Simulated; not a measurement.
Write the native input for the program that does the following.

```
Task                : band structure
Functional          : rPW86-PBE
Potentials or basis : all-electron LAPW, scalar-relativistic
Cutoff              : 195 eV (chosen from the basis error)
Basis error allowed : 0.002 eV/atom
k mesh              : 5 × 5 × 5
Occupations         : gaussian, width 0.15 eV
Spin                : non-collinear spin, random start
Starting moments    : [[0.027, -0.057, 0.03], [-0.0, 0.0, 0.0], [0.0, -0.0, -0.0]] μB
```

The system is RaF2.

```
Ra F
1.0
     0.00000    3.18400    3.18400
     3.18400    0.00000    3.18400
     3.18400    3.18400    0.00000
Ra F
1 2
Direct
  0.00000 0.00000 0.00000
  0.75000 0.75000 0.75000
  0.25000 0.25000 0.25000
```

These files were run (other wordings do the same):

input.yaml

```yaml
crystal:
  lattice:
    - [0.0, 3.184, 3.184]
    - [3.184, 0.0, 3.184]
    - [3.184, 3.184, 0.0]
  atoms:
    - { symbol: Ra, position: [0.0, 0.0, 0.0], spin: 0.07, spin_axis: [0.386583, -0.81612, 0.429537] }
    - { symbol: F, position: [0.75, 0.75, 0.75] }
    - { symbol: F, position: [0.25, 0.25, 0.25] }
kpoints:
  mp_grid: { grid: [5, 5, 5] }
  band_path:
    path:
      - [0.0, 0.0, 0.0]
      - [0.5, 0.0, 0.5]
      - [0.5, 0.25, 0.75]
      - [0.375, 0.375, 0.75]
      - [0.0, 0.0, 0.0]
      - [0.5, 0.5, 0.5]
      - [0.625, 0.25, 0.625]
      - [0.5, 0.25, 0.75]
    npoints: 8
scf:
  occupations: { method: gaussian, width: 0.15 }
hamiltonian:
  xc: { exchange: rpw86, correlation: pbe }
  pseudopotentials: { kind: all_electron, lapw: { basis_error: 0.002 } }
magnetization:
  noncollinear: true
output:
  forces: true
  stress: true
  eigenvalues: true
```

Potentials or basis: all-electron LAPW, scalar-relativistic.

The run is started by

```sh
$ dft run input.yaml --threads 2 --pin off --max-ram 6144MiB --backend cpu --events-out ev --progress --plain --runs-dir out
```

Results of the run:

```yaml
Pressure: 3.1 GPa
Band_gap_on_the_k_mesh: 5.97 eV, indirect (least direct gap 6.13 eV)
Band_gap_along_the_path: 5.95 eV, indirect (least direct gap 6.13 eV)
Net_moment: 0.00 μB per cell
Absolute_moment: 0.00 μB per cell
```

Caveat: spin-orbit coupling is left out, which moves the levels of the heavy elements; the starting moments weren't kept.

It took 41 s on 2 threads of Arm Neoverse V1, with other jobs on the host, peak memory 0.47 GiB.
